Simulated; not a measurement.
# Filling a hard-walled sphere of radius 9.38 bohr*, 23 to 30 electrons, part 2 of 2

a radial solver, non-relativistic spin-polarised Kohn-Sham, LDA (Slater exchange, Perdew-Wang correlation), spherically averaged shells. Earlier steps stand in the parts before.

### Step 7. Electron number 28

Trying: add 1f down. The run's settings:

```ini
kind = hard wall
xc = PW
radius = 9.38  # bohr
z = 0  # e
electrons = 28
background = 0  # e
configuration = 1s2 1p6 1d10 1f(up 7, down 3)
```

From the run's result record (rounded, not every field):

```text
{
  "status": "converged",
  "energy_total [hartree]": 52.6708181,
  "energy_kinetic [hartree]": 8.242029,
  "energy_external [hartree]": 0.0,
  "energy_hartree [hartree]": 50.23705,
  "energy_xc [hartree]": -5.808258,
  "energy_background [hartree]": 0.0,
  "orbitals [level, occupation, hartree, mean radius in bohr]": [
    ["1s up", 1, 3.53801, 7.22413],
    ["1p up", 3, 3.55865, 7.26896],
    ["1d up", 5, 3.5988, 7.33306],
    ["1f up", 7, 3.65735, 7.40344],
    ["1s down", 1, 3.55157, 7.20978],
    ["1p down", 3, 3.57234, 7.25779],
    ["1d down", 5, 3.61267, 7.32509],
    ["1f down", 3, 3.67138, 7.39804]
  ],
  "r2_mean [bohr^2]": 54.68305,
  "mag [bohr magneton]": 4,
  "err": 1.7e-10
}
```

Trying: add 1g up. Changed: configuration = 1s2 1p6 1d10 1f(up 7, down 2) 1g(up 1, down 0).

Result:

```text
{
  "status": "converged",
  "energy_total [hartree]": 52.7292056,
  "energy_kinetic [hartree]": 8.329125,
  "energy_external [hartree]": 0.0,
  "energy_hartree [hartree]": 50.22693,
  "energy_xc [hartree]": -5.826849,
  "energy_background [hartree]": 0.0,
  "orbitals [level, occupation, hartree, mean radius in bohr]": [
    ["1s up", 1, 3.53454, 7.22658],
    ["1p up", 3, 3.55515, 7.27085],
    ["1d up", 5, 3.59527, 7.33438],
    ["1f up", 7, 3.65379, 7.4043],
    ["1g up", 1, 3.72977, 7.47447],
    ["1s down", 1, 3.55496, 7.20378],
    ["1p down", 3, 3.57578, 7.25301],
    ["1d down", 5, 3.61618, 7.32153],
    ["1f down", 2, 3.67497, 7.39546]
  ],
  "r2_mean [bohr^2]": 54.70978,
  "mag [bohr magneton]": 6,
  "err": 1.9e-10
}
```

Trying: add 1g down. Changed: configuration = 1s2 1p6 1d10 1f(up 7, down 2) 1g(up 0, down 1).

Result:

```text
{
  "status": "converged",
  "energy_total [hartree]": 52.7469571,
  "energy_kinetic [hartree]": 8.328623,
  "energy_external [hartree]": 0.0,
  "energy_hartree [hartree]": 50.22717,
  "energy_xc [hartree]": -5.808837,
  "energy_background [hartree]": 0.0,
  "orbitals [level, occupation, hartree, mean radius in bohr]": [
    ["1s up", 1, 3.53763, 7.22257],
    ["1p up", 3, 3.55828, 7.26761],
    ["1d up", 5, 3.59845, 7.33194],
    ["1f up", 7, 3.65702, 7.40252],
    ["1s down", 1, 3.55119, 7.20941],
    ["1p down", 3, 3.57196, 7.25753],
    ["1d down", 5, 3.61229, 7.32491],
    ["1f down", 2, 3.67101, 7.39791],
    ["1g down", 1, 3.74715, 7.47041]
  ],
  "r2_mean [bohr^2]": 54.70903,
  "mag [bohr magneton]": 4,
  "err": 1.5e-10
}
```

Trying: move 1f up to 1f down. Changed: configuration = 1s2 1p6 1d10 1f(up 6, down 4).

Result:

```text
{
  "status": "converged",
  "energy_total [hartree]": 52.6813276,
  "energy_kinetic [hartree]": 8.241681,
  "energy_external [hartree]": 0.0,
  "energy_hartree [hartree]": 50.23722,
  "energy_xc [hartree]": -5.797575,
  "energy_background [hartree]": 0.0,
  "orbitals [level, occupation, hartree, mean radius in bohr]": [
    ["1s up", 1, 3.54122, 7.22094],
    ["1p up", 3, 3.56188, 7.26647],
    ["1d up", 5, 3.60207, 7.33129],
    ["1f up", 6, 3.66066, 7.40224],
    ["1s down", 1, 3.54798, 7.21381],
    ["1p down", 3, 3.56871, 7.26092],
    ["1d down", 5, 3.60898, 7.32732],
    ["1f down", 4, 3.66766, 7.39956]
  ],
  "r2_mean [bohr^2]": 54.68238,
  "mag [bohr magneton]": 2,
  "err": 1.6e-10
}
```

| candidate | configuration | above the lowest (hartree*) |
| --- | --- | --- |
| add 1f down | 1s2 1p6 1d10 1f(up 7, down 3) | lowest |
| add 1g up | 1s2 1p6 1d10 1f(up 7, down 2) 1g(up 1, down 0) | 0.0584 |
| add 1g down | 1s2 1p6 1d10 1f(up 7, down 2) 1g(up 0, down 1) | 0.0761 |
| move 1f up to 1f down | 1s2 1p6 1d10 1f(up 6, down 4) | 0.0105 |

Lowest: 1s2 1p6 1d10 1f(up 7, down 3).

From the same record, its empty bound levels (hartree) and its density (bohr, e/bohr³):

```text
empty: [["2s up", 3.878], ["2p up", 3.9498], ["1g up", 3.7333], ["2d up", 4.0469], ["2s down", 3.8819], ["2p down", 3.9551], ["1g down", 3.7475], ["2d down", 4.0534]]
r: [0.2958, 0.7612, 1.227, 1.692, 2.157, 2.623, 3.088, 3.553, 4.019, 4.484, 4.95, 5.415, 5.88, 6.346, 6.811, 7.276, 7.742, 8.207, 8.673, 9.138]
n: [1.049e-05, 1.373e-05, 2.147e-05, 3.751e-05, 6.964e-05, 0.000133, 0.0002545, 0.0004821, 0.0008952, 0.001612, 0.002804, 0.004656, 0.007315, 0.01072, 0.01429, 0.01678, 0.01642, 0.01221, 0.005632, 0.000722]
```

### Step 8. 29 electrons

Trying: add 1f down. The run's settings:

```ini
kind = hard wall
xc = PW
radius = 9.38  # bohr
z = 0  # e
electrons = 29
background = 0  # e
configuration = 1s2 1p6 1d10 1f(up 7, down 4)
```

From the run's result record (rounded, not every field):

```text
{
  "status": "converged",
  "energy_total [hartree]": 56.4017296,
  "energy_kinetic [hartree]": 8.70123,
  "energy_external [hartree]": 0.0,
  "energy_hartree [hartree]": 53.77905,
  "energy_xc [hartree]": -6.078555,
  "energy_background [hartree]": 0.0,
  "orbitals [level, occupation, hartree, mean radius in bohr]": [
    ["1s up", 1, 3.66147, 7.24378],
    ["1p up", 3, 3.68196, 7.28693],
    ["1d up", 5, 3.72188, 7.34908],
    ["1f up", 7, 3.78014, 7.41765],
    ["1s down", 1, 3.67144, 7.23365],
    ["1p down", 3, 3.69202, 7.27898],
    ["1d down", 5, 3.73206, 7.34337],
    ["1f down", 4, 3.79044, 7.41375]
  ],
  "r2_mean [bohr^2]": 54.95143,
  "mag [bohr magneton]": 3,
  "err": 4.5e-10
}
```

Trying: add 1g up. Changed: configuration = 1s2 1p6 1d10 1f(up 7, down 3) 1g(up 1, down 0).

Result:

```text
{
  "status": "converged",
  "energy_total [hartree]": 56.4636135,
  "energy_kinetic [hartree]": 8.787872,
  "energy_external [hartree]": 0.0,
  "energy_hartree [hartree]": 53.76903,
  "energy_xc [hartree]": -6.093289,
  "energy_background [hartree]": 0.0,
  "orbitals [level, occupation, hartree, mean radius in bohr]": [
    ["1s up", 1, 3.65801, 7.24622],
    ["1p up", 3, 3.67847, 7.28883],
    ["1d up", 5, 3.71836, 7.35042],
    ["1f up", 7, 3.7766, 7.41853],
    ["1g up", 1, 3.85224, 7.48712],
    ["1s down", 1, 3.67467, 7.22819],
    ["1p down", 3, 3.6953, 7.2746],
    ["1d down", 5, 3.73541, 7.34008],
    ["1f down", 3, 3.79386, 7.41135]
  ],
  "r2_mean [bohr^2]": 54.97642,
  "mag [bohr magneton]": 5,
  "err": 3.6e-10
}
```

Trying: add 1g down. Changed: configuration = 1s2 1p6 1d10 1f(up 7, down 3) 1g(up 0, down 1).

Result:

```text
{
  "status": "converged",
  "energy_total [hartree]": 56.4775062,
  "energy_kinetic [hartree]": 8.787452,
  "energy_external [hartree]": 0.0,
  "energy_hartree [hartree]": 53.76924,
  "energy_xc [hartree]": -6.079187,
  "energy_background [hartree]": 0.0,
  "orbitals [level, occupation, hartree, mean radius in bohr]": [
    ["1s up", 1, 3.6611, 7.24231],
    ["1p up", 3, 3.68161, 7.28565],
    ["1d up", 5, 3.72154, 7.34802],
    ["1f up", 7, 3.77982, 7.41677],
    ["1s down", 1, 3.67107, 7.23328],
    ["1p down", 3, 3.69166, 7.2787],
    ["1d down", 5, 3.7317, 7.34317],
    ["1f down", 3, 3.79009, 7.4136],
    ["1g down", 1, 3.86587, 7.48395]
  ],
  "r2_mean [bohr^2]": 54.97578,
  "mag [bohr magneton]": 3,
  "err": 4.1e-10
}
```

Trying: move 1f up to 1f down. Changed: configuration = 1s2 1p6 1d10 1f(up 6, down 5).

Result:

```text
{
  "status": "converged",
  "energy_total [hartree]": 56.4085926,
  "energy_kinetic [hartree]": 8.70099,
  "energy_external [hartree]": 0.0,
  "energy_hartree [hartree]": 53.77918,
  "energy_xc [hartree]": -6.071577,
  "energy_background [hartree]": 0.0,
  "orbitals [level, occupation, hartree, mean radius in bohr]": [
    ["1s up", 1, 3.66467, 7.24065],
    ["1p up", 3, 3.68519, 7.28447],
    ["1d up", 5, 3.72515, 7.34732],
    ["1f up", 6, 3.78345, 7.41645],
    ["1s down", 1, 3.66799, 7.23728],
    ["1p down", 3, 3.68854, 7.28183],
    ["1d down", 5, 3.72854, 7.34542],
    ["1f down", 5, 3.78687, 7.41515]
  ],
  "r2_mean [bohr^2]": 54.95098,
  "mag [bohr magneton]": 1,
  "err": 3.9e-10
}
```

| candidate | configuration | above the lowest (hartree*) |
| --- | --- | --- |
| add 1f down | 1s2 1p6 1d10 1f(up 7, down 4) | lowest |
| add 1g up | 1s2 1p6 1d10 1f(up 7, down 3) 1g(up 1, down 0) | 0.0619 |
| add 1g down | 1s2 1p6 1d10 1f(up 7, down 3) 1g(up 0, down 1) | 0.0758 |
| move 1f up to 1f down | 1s2 1p6 1d10 1f(up 6, down 5) | 0.00686 |

Kept: 1s2 1p6 1d10 1f(up 7, down 4).

### Step 9. Electron number 30

Trying: add 1f down. The run's settings:

```ini
kind = hard wall
xc = PW
radius = 9.38  # bohr
z = 0  # e
electrons = 30
background = 0  # e
configuration = 1s2 1p6 1d10 1f(up 7, down 5)
```

From the run's result record (rounded, not every field):

```text
{
  "status": "converged",
  "energy_total [hartree]": 60.2517103,
  "energy_kinetic [hartree]": 9.166221,
  "energy_external [hartree]": 0.0,
  "energy_hartree [hartree]": 57.4396,
  "energy_xc [hartree]": -6.354108,
  "energy_background [hartree]": 0.0,
  "orbitals [level, occupation, hartree, mean radius in bohr]": [
    ["1s up", 1, 3.78475, 7.26271],
    ["1p up", 3, 3.80511, 7.30427],
    ["1d up", 5, 3.8448, 7.36458],
    ["1f up", 7, 3.90279, 7.43141],
    ["1s down", 1, 3.79128, 7.25632],
    ["1p down", 3, 3.81169, 7.29923],
    ["1d down", 5, 3.85146, 7.36093],
    ["1f down", 5, 3.90952, 7.4289]
  ],
  "r2_mean [bohr^2]": 55.2086,
  "mag [bohr magneton]": 2,
  "err": 9.5e-10
}
```

Trying: add 1g up. Changed: configuration = 1s2 1p6 1d10 1f(up 7, down 4) 1g(up 1, down 0).

Result:

```text
{
  "status": "converged",
  "energy_total [hartree]": 60.3169319,
  "energy_kinetic [hartree]": 9.252408,
  "energy_external [hartree]": 0.0,
  "energy_hartree [hartree]": 57.42968,
  "energy_xc [hartree]": -6.365152,
  "energy_background [hartree]": 0.0,
  "orbitals [level, occupation, hartree, mean radius in bohr]": [
    ["1s up", 1, 3.7813, 7.26513],
    ["1p up", 3, 3.80164, 7.30618],
    ["1d up", 5, 3.8413, 7.36593],
    ["1f up", 7, 3.89926, 7.43231],
    ["1g up", 1, 3.97459, 7.49939],
    ["1s down", 1, 3.79438, 7.25134],
    ["1p down", 3, 3.81483, 7.29519],
    ["1d down", 5, 3.85467, 7.35787],
    ["1f down", 4, 3.91279, 7.42666]
  ],
  "r2_mean [bohr^2]": 55.23198,
  "mag [bohr magneton]": 4,
  "err": 7.2e-10
}
```

Trying: add 1g down. Changed: configuration = 1s2 1p6 1d10 1f(up 7, down 4) 1g(up 0, down 1).

Result:

```text
{
  "status": "converged",
  "energy_total [hartree]": 60.3271394,
  "energy_kinetic [hartree]": 9.252081,
  "energy_external [hartree]": 0.0,
  "energy_hartree [hartree]": 57.42985,
  "energy_xc [hartree]": -6.354787,
  "energy_background [hartree]": 0.0,
  "orbitals [level, occupation, hartree, mean radius in bohr]": [
    ["1s up", 1, 3.7844, 7.26132],
    ["1p up", 3, 3.80477, 7.30307],
    ["1d up", 5, 3.84448, 7.36357],
    ["1f up", 7, 3.90248, 7.43058],
    ["1s down", 1, 3.79093, 7.25595],
    ["1p down", 3, 3.81134, 7.29894],
    ["1d down", 5, 3.85112, 7.36071],
    ["1f down", 4, 3.90918, 7.42874],
    ["1g down", 1, 3.98461, 7.49707]
  ],
  "r2_mean [bohr^2]": 55.23148,
  "mag [bohr magneton]": 2,
  "err": 5.6e-10
}
```

Trying: move 1f up to 1f down. Changed: configuration = 1s2 1p6 1d10 1f(up 6, down 6).

Result:

```text
{
  "status": "converged",
  "energy_total [hartree]": 60.2550758,
  "energy_kinetic [hartree]": 9.166097,
  "energy_external [hartree]": 0.0,
  "energy_hartree [hartree]": 57.43966,
  "energy_xc [hartree]": -6.350685,
  "energy_background [hartree]": 0.0,
  "orbitals [level, occupation, hartree, mean radius in bohr]": [
    ["1s up", 1, 3.78796, 7.25963],
    ["1p up", 3, 3.80834, 7.30184],
    ["1d up", 5, 3.84807, 7.36282],
    ["1f up", 6, 3.90609, 7.4302],
    ["1s down", 1, 3.78796, 7.25963],
    ["1p down", 3, 3.80834, 7.30184],
    ["1d down", 5, 3.84807, 7.36282],
    ["1f down", 6, 3.90609, 7.4302]
  ],
  "r2_mean [bohr^2]": 55.20837,
  "mag [bohr magneton]": 0,
  "err": 6.2e-10
}
```

| candidate | configuration | above the lowest (hartree*) |
| --- | --- | --- |
| add 1f down | 1s2 1p6 1d10 1f(up 7, down 5) | lowest |
| add 1g up | 1s2 1p6 1d10 1f(up 7, down 4) 1g(up 1, down 0) | 0.0652 |
| add 1g down | 1s2 1p6 1d10 1f(up 7, down 4) 1g(up 0, down 1) | 0.0754 |
| move 1f up to 1f down | 1s2 1p6 1d10 1f(up 6, down 6) | 0.00337 |

Lowest: 1s2 1p6 1d10 1f(up 7, down 5).

### Step 10. Trends over these counts

| N | configuration | unpaired | chemical potential (hartree*) | addition energy (hartree*) | rms radius (bohr*) |
| --- | --- | --- | --- | --- | --- |
| 23 | 1s2 1p6 1d10 1f(up 5, down 0) | 5 | 2.988 | 0.120 | 7.29 |
| 24 | 1s2 1p6 1d10 1f(up 6, down 0) | 6 | 3.108 | 0.120 | 7.31 |
| 25 | 1s2 1p6 1d10 1f(up 7, down 0) | 7 | 3.228 | 0.146 | 7.33 |
| 26 | 1s2 1p6 1d10 1f(up 7, down 1) | 6 | 3.374 | 0.119 | 7.36 |
| 27 | 1s2 1p6 1d10 1f(up 7, down 2) | 5 | 3.493 | 0.119 | 7.38 |
| 28 | 1s2 1p6 1d10 1f(up 7, down 3) | 4 | 3.612 | 0.119 | 7.39 |
| 29 | 1s2 1p6 1d10 1f(up 7, down 4) | 3 | 3.731 | 0.119 | 7.41 |
| 30 | 1s2 1p6 1d10 1f(up 7, down 5) | 2 | 3.850 | - | 7.43 |

Chemical potential E(N) - E(N-1); addition energy E(N+1) + E(N-1) - 2E(N).

Density of N = 30:

r (bohr*), 1000 × density and a bar:
```
     0.30       0.01 
     1.00       0.01 
     1.69       0.03 
     2.39       0.08 
     3.09       0.23 
     3.79       0.61 #
     4.49       1.53 ###
     5.18       3.55 ######
     5.88       7.36 ############
     6.58      13.01 ######################
     7.28      17.94 ##############################
     7.97      16.28 ###########################
     8.67       6.35 ###########
     9.37       0.01
```

### Step 11. What came out

The summary covers parts 1 to 2.

| quantity | value |
| --- | --- |
| closed shells at N | none in this range |
| largest addition energy | 0.146 hartree* at N = 25 (of N = 23 to 29) |
| most unpaired electrons | 7 at N = 25 |
| configuration at N = 30 | 1s2 1p6 1d10 1f(up 7, down 5) |

**Reading.** No closed-shell configuration falls in this range; the second difference peaks at N = 25, where a shell is half full. The largest moment in range is 7, first at N = 25: exchange favours parallel spins in open shells. The model keeps every shell spherical, so real clusters and dots, which can deform, may order levels otherwise.
